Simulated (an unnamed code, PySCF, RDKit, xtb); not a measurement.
# Solving GeSi2H3OF, step by step, part 2 of 2

Given the formula GeSi2H3OF and nothing else, which arrangement of the atoms is the most stable in the gas at 298.15 K, and what are its properties?

xtb, the unnamed code and PySCF; isolated molecules. Earlier steps stand in the parts before.

**10. c184a at MP2/def2-TZVPP**

input.yaml reads:

```yaml
basis:
  gaussian:
    orbitals: def2-TZVPP
crystal:
  periodic: [false, false, false]
  atoms:
    - {symbol: F, position_ang: [-1.496040, -1.066960, 0.242984]}
    - {symbol: Ge, position_ang: [0.932066, 1.230177, 2.235953]}
    - {symbol: O, position_ang: [0.891409, -0.048703, 0.936911]}
    - {symbol: Si, position_ang: [-0.438579, 0.124266, -0.092051]}
    - {symbol: Si, position_ang: [-1.013672, 2.169227, 0.880438]}
    - {symbol: H, position_ang: [-0.018171, -0.078302, -1.507015]}
    - {symbol: H, position_ang: [-0.613566, 3.353187, 0.048916]}
    - {symbol: H, position_ang: [-2.407243, 2.369719, 1.387495]}
correlation:
  method: mp2
  frozen_orbitals: {H: 0, O: 1, Si: 5, Ge: 9, F: 1}
```

Started as:

```bash
$ dft run input.yaml --threads 2 --pin off --max-ram 4350MiB --events-out events.jsonl --progress --plain --runs-dir runs
```

Standard output:

```text
Warning: RAYON_NUM_THREADS=2 ignored (pool sized by the plan → 2); use --threads N
Functional definition: HF
  name "HF"
  exchange = exact_x
  correlation = 0
1453 factors; integrals over basis functions are off by at most 8.8e-4 eV
mean field evaluation 1: about -76989.0889 eV, gradient 4.7e1 eV
mean field evaluation 2: about -76989.3904 eV, gradient 4.8e1 eV
mean field evaluation 4: about -76994.1116 eV, gradient 4.8e0 eV
mean field evaluation 8: about -76994.2390 eV, gradient 6.5e-1 eV
mean field evaluation 16: about -76994.2415 eV, gradient 1.8e-6 eV
mean field -76994.24146114 eV, -2829.4861851257 hartree, gradient 1.8e-6 eV, S^2 0.000000; 0 other end points of the search recorded, 0 dependent functions left out; unrestricted orbitals would lower it
21 core orbitals not correlated: weight in the atoms' cores, before any rotation towards them, 1.000 or more for the frozen orbitals, at most 0.000 for the correlated occupied ones
reference -76994.24146114 eV, -2829.4861851257 hartree; 19, 19 occupied and 196, 196 virtual orbitals, 1453 factors
second order -25.67237743 eV of doubles, -0.00000000 eV of singles
Total energy: -77019.91383857 eV, -2830.4296275949 hartree
```

Wall time 8.4 s (2 threads of Arm Neoverse V1, shared host).

**11. c367a at CCSD(T)/def2-SVP**

input.yaml reads:

```yaml
crystal:
  periodic: [false, false, false]
  atoms:
    - {symbol: F, position_ang: [3.815928, 2.027762, -1.933003]}
    - {symbol: Ge, position_ang: [3.461264, 0.040605, 0.823118]}
    - {symbol: O, position_ang: [2.109958, 2.658068, 0.053826]}
    - {symbol: Si, position_ang: [2.034676, 1.735498, 1.448991]}
    - {symbol: Si, position_ang: [2.632020, 1.403884, -1.013608]}
    - {symbol: H, position_ang: [2.601892, -1.244526, 1.004537]}
    - {symbol: H, position_ang: [1.341379, 2.528430, 2.515632]}
    - {symbol: H, position_ang: [1.522411, 1.081060, -1.948907]}
basis:
  gaussian: {orbitals: def2-SVP}
correlation: {method: ccsd_t, frozen_orbitals: {H: 0, O: 1, Si: 5, Ge: 9, F: 1}}
```

Started as:

```bash
$ dft run input.yaml --threads 2 --pin off --max-ram 4350MiB --events-out events.jsonl --progress --plain --runs-dir runs
```

Standard output, cut to the lines that bear on the results:

```text
Warning: RAYON_NUM_THREADS=2 ignored (pool sized by the plan → 2); use --threads N
[... 2 set-up lines as earlier in the session ...]
[...]
1055 factors; integrals over basis functions are off by at most 1.3e-3 eV
[...]
mean field -76974.37096385 eV, -2828.7559578190 hartree, gradient 3.0e-6 eV, S^2 0.000000; 0 other end points of the search recorded, 0 dependent functions left out; unrestricted orbitals would lower it
21 core orbitals not correlated: weight in the atoms' cores, before any rotation towards them, 1.000 or more for the frozen orbitals, at most 0.000 for the correlated occupied ones
reference -76974.37096385 eV, -2828.7559578190 hartree; 19, 19 occupied and 71, 71 virtual orbitals, 1055 factors
second order -21.16087245 eV of doubles, -0.00000000 eV of singles
cycle   1  -20.99568829 eV  change    1.7e-1 eV  update   1.4e-1
[...]
cycle  11  -21.81780518 eV  change    4.3e-5 eV  update   3.2e-5
perturbative correction -0.70420939 eV, -0.0258792179 hartree
Total energy: -76996.89297843 eV, -2829.5836265886 hartree
```

Run time: 13 s. Hardware: 2 threads of Arm Neoverse V1, shared host.

For c184a, c367a, c459a the log finds that unrestricted Hartree-Fock orbitals lie lower, a sign to watch the closed-shell reference there.

**12. The ranking**

Energies in kcal/mol from c184a; G adds the thermal terms to the CCSD(T)/def2-SVP + MP2/def2-TZVPP - MP2/def2-SVP energy. The columns left of the relaxed level are at the tight-binding geometries.

```tsv
label	SMILES	spin	GFN2-xTB	HF/STO-3G	r2SCAN-D4/def2-SVP	r2SCAN-D4/def2-SVP, relaxed	HF/def2-SVP	MP2/def2-SVP	CCSD(T)/def2-SVP + MP2/def2-TZVPP - MP2/def2-SVP	G	share at equilibrium	T1
c184a	[F][SiH]1[O][Ge][SiH2]1 ‡	singlet	0.0	0.0	0.0	0.0	0.0	0.0	0.0	0.0	99.7 %	0.016
c367a	[F][SiH]1[O][SiH][GeH]1 ‡	singlet	-10.7	25.4	16.7	2.7	15.3	4.5	2.4	3.5	0.3 %	0.018
c459a	[F][SiH]1[O][SiH][GeH]1 ‡	singlet	-9.2	23.9	16.0	3.7	15.4	5.2	3.3	4.3	0.1 %	0.018
```

‡ marks the bonded skeleton alone, with all bonds drawn single: no Lewis structure was assigned that passes a check against the bond lengths.

Lowest found: c184a, `[F][SiH]1[O][Ge][SiH2]1` ‡, a singlet of point group C1. Bond lengths: Ge2–O3 1.823 Å, F1–Si4 1.628 Å, O3–Si4 1.690 Å, Ge2–Si5 2.551 Å, Si4–Si5 2.336 Å, Si4–H6 1.490 Å, Si5–H7 1.501 Å, Si5–H8 1.496 Å. Some angles: Ge2–O3–Si4 112.3°, O3–Ge2–Si5 82.1°, F1–Si4–O3 108.1°, F1–Si4–Si5 113.3°, O3–Si4–Si5 91.7°, Ge2–Si5–Si4 73.2°, F1–Si4–H6 106.2°, O3–Si4–H6 110.0°, Si5–Si4–H6 125.7°, Ge2–Si5–H7 112.4°.

```xyz
8

F    -1.4960   -1.0670    0.2430
Ge    0.9321    1.2302    2.2360
O     0.8914   -0.0487    0.9369
Si   -0.4386    0.1243   -0.0921
Si   -1.0137    2.1692    0.8804
H    -0.0182   -0.0783   -1.5070
H    -0.6136    3.3532    0.0489
H    -2.4072    2.3697    1.3875
```

‡ marks the bonded skeleton alone, with all bonds drawn single: no Lewis structure was assigned that passes a check against the bond lengths.

**13. Density, orbitals and dipole (PBE0/def2-TZVPD)**

input.yaml reads:

```yaml
crystal:
  periodic: [false, false, false]
  atoms:
    - {symbol: F, position_ang: [-1.496040, -1.066960, 0.242984]}
    - {symbol: Ge, position_ang: [0.932066, 1.230177, 2.235953]}
    - {symbol: O, position_ang: [0.891409, -0.048703, 0.936911]}
    - {symbol: Si, position_ang: [-0.438579, 0.124266, -0.092051]}
    - {symbol: Si, position_ang: [-1.013672, 2.169227, 0.880438]}
    - {symbol: H, position_ang: [-0.018171, -0.078302, -1.507015]}
    - {symbol: H, position_ang: [-0.613566, 3.353187, 0.048916]}
    - {symbol: H, position_ang: [-2.407243, 2.369719, 1.387495]}
basis:
  gaussian:
    orbitals: def2-TZVPD
hamiltonian:
  xc: pbe0
output: {forces: true, orbitals: {seedname: orbitals}}
```

Started as:

```bash
$ dft run input.yaml --threads 2 --pin off --max-ram 4350MiB --events-out events.jsonl --progress --plain --runs-dir runs
```

Standard output, cut to the lines that bear on the results:

```text
Warning: RAYON_NUM_THREADS=2 ignored (pool sized by the plan → 2); use --threads N
Functional definition: PBE0
  name "PBE0"
[...]
1552 factors; their error is unknown
[...]
mean field -77073.12729860 eV, -2832.3851861814 hartree, gradient 9.3e-6 eV, S^2 0.000000; 0 other end points of the search recorded, 0 dependent functions left out
[...]
reference -77073.12734139 eV, -2832.3851877542 hartree; 40, 40 occupied and 207, 207 virtual orbitals, 1552 factors
Total energy: -77073.12734139 eV, -2832.3851877542 hartree
Atom 0 at    -1.496040    -1.066960     0.242984 Å, force     0.528260     0.587566    -0.203568 eV/Å
Atom 1 at     0.932066     1.230177     2.235953 Å, force    -0.095154    -0.097740    -0.193817 eV/Å
Atom 2 at     0.891409    -0.048703     0.936911 Å, force    -0.582541     0.193629    -0.348411 eV/Å
Atom 3 at    -0.438579     0.124266    -0.092051 Å, force     0.094557    -0.564461     0.623537 eV/Å
Atom 4 at    -1.013672     2.169227     0.880438 Å, force     0.004598     0.036285    -0.008187 eV/Å
Atom 5 at    -0.018171    -0.078302    -1.507015 Å, force    -0.037267    -0.019552     0.102000 eV/Å
Atom 6 at    -0.613566     3.353187     0.048916 Å, force    -0.045227    -0.114310     0.069973 eV/Å
Atom 7 at    -2.407243     2.369719     1.387495 Å, force     0.132774    -0.021417    -0.041527 eV/Å
Dipole moment:     0.118660     0.431050     0.142781 e Å
```

It took 14 s on 2 threads of Arm Neoverse V1, shared host; peak memory 0.88 GiB.

**14. Frequencies after a tight-binding relaxation (GFN2-xTB)**

start.xyz reads:

```xyz
8
c184a
F     -1.496040    -1.066960     0.242984
Ge     0.932066     1.230177     2.235953
O      0.891409    -0.048703     0.936911
Si    -0.438579     0.124266    -0.092051
Si    -1.013672     2.169227     0.880438
H     -0.018171    -0.078302    -1.507015
H     -0.613566     3.353187     0.048916
H     -2.407243     2.369719     1.387495
```

Started as:

```bash
$ xtb start.xyz --gfn 2 --ohess tight
```

Standard output, cut to the lines that bear on the results:

```text
* xtb version 6.7.1
[...]
          :  # basis functions                  41          :
[...]
          :  # electrons                        28          :
[...]
          :  Hamiltonian                  GFN2-xTB          :
[...]
          :  net charge                          0          :
          :  unpaired electrons                  0          :
[...]
   *** convergence criteria satisfied after 18 iterations ***
[...]
   *** GEOMETRY OPTIMIZATION CONVERGED AFTER 13 ITERATIONS ***
[...]
   *** convergence criteria satisfied after 3 iterations ***
[...]
         ::                     SUMMARY                     ::
         :::::::::::::::::::::::::::::::::::::::::::::::::::::
         :: total energy             -15.835293138684 Eh    ::
         :: gradient norm              0.000200257666 Eh/a0 ::
         :: HOMO-LUMO gap              1.735210194708 eV    ::
         ::.................................................::
         :: SCC energy               -15.891416003221 Eh    ::
         :: -> isotropic ES            0.051852673361 Eh    ::
         :: -> anisotropic ES         -0.008193703707 Eh    ::
         :: -> anisotropic XC         -0.003545377629 Eh    ::
         :: -> dispersion             -0.006558244920 Eh    ::
         :: repulsion energy           0.056122864537 Eh    ::
         :: add. restraining           0.000000000000 Eh    ::
         :: total charge               0.000000000000 e     ::
         :::::::::::::::::::::::::::::::::::::::::::::::::::::
[...]
        14        2.0000           -0.3340217              -9.0892 (HOMO)
        15                         -0.2702542              -7.3540 (LUMO)
[...]
     #   Z          covCN         q      C6AA      α(0)
     1   9          0.705    -0.308    12.420     4.161
     2  32          1.990     0.295   247.803    32.847
     3   8          1.547    -0.527    23.557     6.548
     4  14          3.700     0.531    96.428    18.807
     5  14          3.611     0.291   103.271    19.509
     6   1          0.920    -0.077     4.816     3.432
     7   1          0.912    -0.113     6.039     3.844
     8   1          0.914    -0.093     5.316     3.606
[...]
          | TOTAL ENERGY              -15.835293138678 Eh   |
          | TOTAL ENTHALPY            -15.796568417743 Eh   |
          | TOTAL FREE ENERGY         -15.838365044149 Eh   |
          | GRADIENT NORM               0.000200307741 Eh/α |
[...]
```

**15. Electronic excitations (TD-CAM-B3LYP/def2-SVPD)**

An in-house driver calls PySCF's response routines at TD-CAM-B3LYP/def2-SVPD; it has no typed input.

Standard output:

```text
coarse grid: 38136 points
cycle   1  E = -2832.2912188248  dE = -3.068e-01  |g| = 9.766e-01  |ddm| = 3.386e+00
cycle   2  E = -2831.8680006587  dE =  4.232e-01  |g| = 1.765e+00  |ddm| = 2.877e+00
cycle   3  E = -2832.4657830185  dE = -5.978e-01  |g| = 2.040e-01  |ddm| = 1.924e+00
cycle   4  E = -2832.4730166495  dE = -7.234e-03  |g| = 8.626e-02  |ddm| = 3.170e-01
cycle   5  E = -2832.4742471759  dE = -1.231e-03  |g| = 1.916e-02  |ddm| = 8.600e-02
cycle   6  E = -2832.4743250895  dE = -7.791e-05  |g| = 4.493e-03  |ddm| = 3.080e-02
cycle   7  E = -2832.4743312197  dE = -6.130e-06  |g| = 1.494e-03  |ddm| = 1.046e-02
final grid: 75824 points
cycle   8  E = -2832.4743026023  dE = -9.017e-07  |g| = 1.240e-03  |ddm| = 5.520e-03
cycle   9  E = -2832.4743027306  dE = -1.283e-07  |g| = 1.281e-03  |ddm| = 3.053e-03
cycle  10  E = -2832.4743029467  dE = -2.161e-07  |g| = 2.351e-04  |ddm| = 1.395e-03
cycle  11  E = -2832.4743029646  dE = -1.787e-08  |g| = 1.046e-04  |ddm| = 3.437e-04
cycle  12  E = -2832.4743029751  dE = -1.050e-08  |g| = 4.630e-05  |ddm| = 4.721e-04
cycle  13  E = -2832.4743029768  dE = -1.736e-09  |g| = 1.444e-05  |ddm| = 1.447e-04
cycle  14  E = -2832.4743029772  dE = -3.220e-10  |g| = 9.621e-06  |ddm| = 5.110e-05
converged SCF energy = -2832.4743029772

Static polarisability (au): isotropic 91.933, principal 70.252 93.439 112.107

Singlet excitations
state   eV       nm        f      main configurations
  1   2.0398    607.8   0.00207   H->L 0.99
  2   4.2725    290.2   0.00193   H-1->L 0.95
  3   4.6094    269.0   0.04448   H->L+1 0.79, H->L+2 0.16
  4   5.1002    243.1   0.00481   H->L+3 0.94
  5   5.3989    229.6   0.36429   H->L+2 0.77, H->L+1 0.14
  6   5.7638    215.1   0.02597   H-2->L 0.92
  7   5.9136    209.7   0.05132   H->L+4 0.88
  8   6.2226    199.2   0.00796   H-3->L 0.71, H-4->L 0.11

Triplet excitations (Tamm-Dancoff, eV): 1.3766 3.8094 4.0742
```

The roots found:

```tsv
excited state	energy (eV)	strength
1	2.040	0.0021
2	4.272	0.0019
3	4.609	0.0445
4	5.100	0.0048
5	5.399	0.3643
6	5.764	0.0260
7	5.914	0.0513
8	6.223	0.0080
```

**16. NMR shieldings (GIAO PBE0/pcSseg-1)**

An in-house driver calls PySCF's response routines at GIAO PBE0/pcSseg-1; it has no typed input.

Standard output:

```text
coarse grid: 38136 points
cycle   1  E = -2831.8175705581  dE = -3.078e-01  |g| = 1.247e+00  |ddm| = 2.882e+00
cycle   2  E = -2830.7238875644  dE =  1.094e+00  |g| = 2.508e+00  |ddm| = 2.578e+00
cycle   3  E = -2831.9612121851  dE = -1.237e+00  |g| = 5.351e-01  |ddm| = 2.201e+00
cycle   4  E = -2832.0177792856  dE = -5.657e-02  |g| = 1.498e-01  |ddm| = 5.086e-01
cycle   5  E = -2832.0206622988  dE = -2.883e-03  |g| = 5.589e-02  |ddm| = 1.701e-01
cycle   6  E = -2832.0211614430  dE = -4.991e-04  |g| = 1.150e-02  |ddm| = 4.980e-02
cycle   7  E = -2832.0211805695  dE = -1.913e-05  |g| = 3.506e-03  |ddm| = 1.377e-02
cycle   8  E = -2832.0211833170  dE = -2.748e-06  |g| = 5.717e-04  |ddm| = 5.020e-03
final grid: 75824 points
cycle   9  E = -2832.0211732698  dE = -2.079e-08  |g| = 6.636e-04  |ddm| = 1.655e-03
cycle  10  E = -2832.0211731241  dE =  1.457e-07  |g| = 1.103e-03  |ddm| = 1.710e-03
cycle  11  E = -2832.0211733707  dE = -2.466e-07  |g| = 2.186e-04  |ddm| = 9.458e-04
cycle  12  E = -2832.0211733806  dE = -9.861e-09  |g| = 2.790e-05  |ddm| = 1.946e-04
cycle  13  E = -2832.0211733807  dE = -1.119e-10  |g| = 7.789e-06  |ddm| = 2.727e-05
converged SCF energy = -2832.0211733807

GIAO shielding tensors (ppm)
atom      isotropic    diamagn.    paramagn.     s11        s22        s33       span
  0 F      310.207     469.945    -159.739    217.060    313.043    400.517    183.458
  1 Ge    -183.920    2754.096   -2938.016  -2504.437    853.106   1099.571   3604.008
  2 O     -161.957     401.287    -563.243   -434.169   -356.352    304.652    738.821
  3 Si     307.640     875.886    -568.246    254.441    297.590    370.888    116.447
  4 Si     419.084     881.316    -462.232    338.634    431.137    487.481    148.847
  5 H       24.486      28.147      -3.660     21.810     22.446     29.204      7.394
  6 H       27.409      29.478      -2.069     24.797     26.008     31.423      6.627
  7 H       27.170      29.201      -2.031     24.034     25.411     32.064      8.030
```

Isotropic shieldings (absolute, not shifts):

```tsv
atoms	shielding (ppm)
F1	310.2
Ge2	-183.9
O3	-162.0
Si4	307.6
Si5	419.1
H6	24.49
H7	27.41
H8	27.17
```

**17. The cation at the same geometry (PBE0/def2-TZVPD)**

input.yaml, as its differences from that of step 13:

```diff
@@ -14,4 +14,7 @@
     orbitals: def2-TZVPD
+total_charge: 1
+magnetization:
+  spin_polarized: true
+  initial_magnetization: 1
 hamiltonian:
-  xc: pbe0
-output: {forces: true, orbitals: {seedname: orbitals}}
+  xc: {name: PBE0}
```

Started as:

```bash
$ dft run input.yaml --threads 2 --pin off --max-ram 4350MiB --events-out events.jsonl --progress --plain --runs-dir runs
```

Standard output:

```text
Warning: RAYON_NUM_THREADS=2 ignored (pool sized by the plan → 2); use --threads N
[... 2 set-up lines as earlier in the session ...]
  parameter a = 0.25
  parameter kappa = 0.804
  parameter beta = 0.06672455060314922
  exchange = (1 - a)*pbe_x(kappa = kappa, mu = beta*pi^2/3) + a*exact_x
  correlation = pbe_c(beta = beta)
1552 factors; their error is unknown
mean field evaluation 1: about -77046.5583 eV, gradient 7.2e1 eV
mean field evaluation 2: about -76858.8610 eV, gradient 1.7e2 eV
mean field evaluation 4: about -77061.9328 eV, gradient 2.9e1 eV
mean field evaluation 8: about -77064.6329 eV, gradient 1.4e-1 eV
mean field evaluation 16: about -77064.8876 eV, gradient 2.8e-3 eV
mean field -77064.88759766 eV, -2832.0823827569 hartree, gradient 6.7e-6 eV, S^2 0.760012; 0 other end points of the search recorded, 0 dependent functions left out
reference -77064.88764103 eV, -2832.0823843510 hartree; 40, 39 occupied and 207, 208 virtual orbitals, 1552 factors
Total energy: -77064.88764103 eV, -2832.0823843510 hartree
```

Run time: 20 s. Hardware: 2 threads of Arm Neoverse V1, shared host; peak memory 1.1 GiB.

Difference from the parent: 8.24 eV.

**18. The anion at the same geometry (PBE0/def2-TZVPD)**

input.yaml, as its differences from that of step 17:

```diff
@@ -14,3 +14,4 @@
     orbitals: def2-TZVPD
-total_charge: 1
+scf:
+  lower_state_search: "off"
 magnetization:
@@ -19,2 +20,3 @@
 hamiltonian:
-  xc: {name: PBE0}
+  xc: pbe0
+total_charge: -1
```

Started as:

```bash
$ dft run input.yaml --threads 2 --pin off --max-ram 4350MiB --events-out events.jsonl --progress --plain --runs-dir runs
```

Standard output, cut to the lines that bear on the results:

```text
Warning: RAYON_NUM_THREADS=2 ignored (pool sized by the plan → 2); use --threads N
[... 2 set-up lines as earlier in the session ...]
[...]
1552 factors; their error is unknown
[...]
mean field -77074.46229885 eV, -2832.4342465358 hartree, gradient 5.5e-6 eV, S^2 0.755695; 0 other end points of the search recorded, 0 dependent functions left out
reference -77074.46234247 eV, -2832.4342481388 hartree; 41, 40 occupied and 206, 207 virtual orbitals, 1552 factors
Total energy: -77074.46234247 eV, -2832.4342481388 hartree
Checks for a lower state left out: stability, starts, cluster_reference, orbital_swaps, neighbouring_geometries, increment
```

Wall time 14 s (2 threads of Arm Neoverse V1, shared host); peak memory 0.96 GiB.

Parent less the species with the added electron: 1.34 eV.

**19. The triplet at the same geometry (PBE0/def2-TZVPD)**

input.yaml, as its differences from that of step 18:

```diff
@@ -12,11 +12,4 @@
 basis:
-  gaussian:
-    orbitals: def2-TZVPD
-scf:
-  lower_state_search: "off"
-magnetization:
-  spin_polarized: true
-  initial_magnetization: 1
-hamiltonian:
-  xc: pbe0
-total_charge: -1
+  gaussian: {orbitals: def2-TZVPD}
+magnetization: {spin_polarized: true, initial_magnetization: 2}
+hamiltonian: {xc: {name: PBE0}}
```

Started as:

```bash
$ dft run input.yaml --threads 2 --pin off --max-ram 4350MiB --events-out events.jsonl --progress --plain --runs-dir runs
```

Standard output, cut to the lines that bear on the results:

```text
Warning: RAYON_NUM_THREADS=2 ignored (pool sized by the plan → 2); use --threads N
[... 7 set-up lines as earlier in the session ...]
1552 factors; their error is unknown
mean field evaluation 1: about -77063.5974 eV, gradient 4.8e1 eV
mean field evaluation 2: about -76997.2007 eV, gradient 1.2e2 eV
mean field evaluation 4: about -77070.9919 eV, gradient 1.2e1 eV
mean field evaluation 8: about -77071.4710 eV, gradient 2.0e-1 eV
mean field evaluation 16: about -77071.7251 eV, gradient 2.1e-3 eV
mean field -77071.72513062 eV, -2832.3336574587 hartree, gradient 3.0e-5 eV, S^2 2.008610; 0 other end points of the search recorded, 0 dependent functions left out
reference -77071.72517421 eV, -2832.3336590607 hartree; 41, 39 occupied and 206, 208 virtual orbitals, 1552 factors
Total energy: -77071.72517421 eV, -2832.3336590607 hartree
```

Run time: 20 s. Hardware: 2 threads of Arm Neoverse V1, shared host; peak memory 1.1 GiB.

It lies 1.40 eV above the singlet.

**20. Results**

This closing draws on all 2 parts.

| quantity | value |
| --- | --- |
| lowest structure found | [F][SiH]1[O][Ge][SiH2]1 ‡, singlet, C1 |
| next finalist | [F][SiH]1[O][SiH][GeH]1 ‡, singlet, 3.5 kcal/mol higher in G |
| share at equilibrium, among the finalists | 99.7 % |
| funnel | 110 starts, 74 minima at GFN2-xTB, 20 screening runs, 4 relaxed, 3 ranked |
| harmonic wavenumbers, lowest and highest (r2SCAN-D4/def2-SVP) | 22 and 2230 cm⁻¹ |
| rotational constants, same geometry | 0.1055, 0.04858, 0.03728 cm⁻¹ |
| dipole moment (PBE0/def2-TZVPD) | 2.25 D |
| HOMO energy (PBE0/def2-TZVPD) | -6.40 eV |
| LUMO energy (PBE0/def2-TZVPD) | -3.01 eV |
| HOMO–LUMO gap (PBE0/def2-TZVPD) | 3.39 eV |
| lowest excitation (TD-CAM-B3LYP/def2-SVPD) | 2.04 eV (f = 0.002) |
| strongest of the states computed, same level | 5.40 eV (f = 0.364) |
| lowest triplet excitation, same level, Tamm-Dancoff | 1.38 eV |
| vertical ionisation energy | 8.24 eV |
| vertical electron affinity | 1.34 eV |
| vertical triplet less singlet | +1.40 eV |

What this shows: The search ends on `[F][SiH]1[O][Ge][SiH2]1` ‡. Among the finalists first place is clear (3.5 kcal/mol); structures outside the list aren't covered. HF/STO-3G, r2SCAN-D4/def2-SVP, r2SCAN-D4/def2-SVP, relaxed, HF/def2-SVP and MP2/def2-SVP already put its bonding pattern lowest among the structures in one piece; GFN2-xTB favours the singlet [F][Ge][Si][O][SiH3] ‡ (c468a, not a finalist). 17 minima inside the window were never screened. Lowest found is not proven lowest: the search is finite, and each finalist counts with one conformer. Patterns outside the rules of the enumeration were met only by chance.

‡ marks the bonded skeleton alone, with all bonds drawn single: no Lewis structure was assigned that passes a check against the bond lengths.
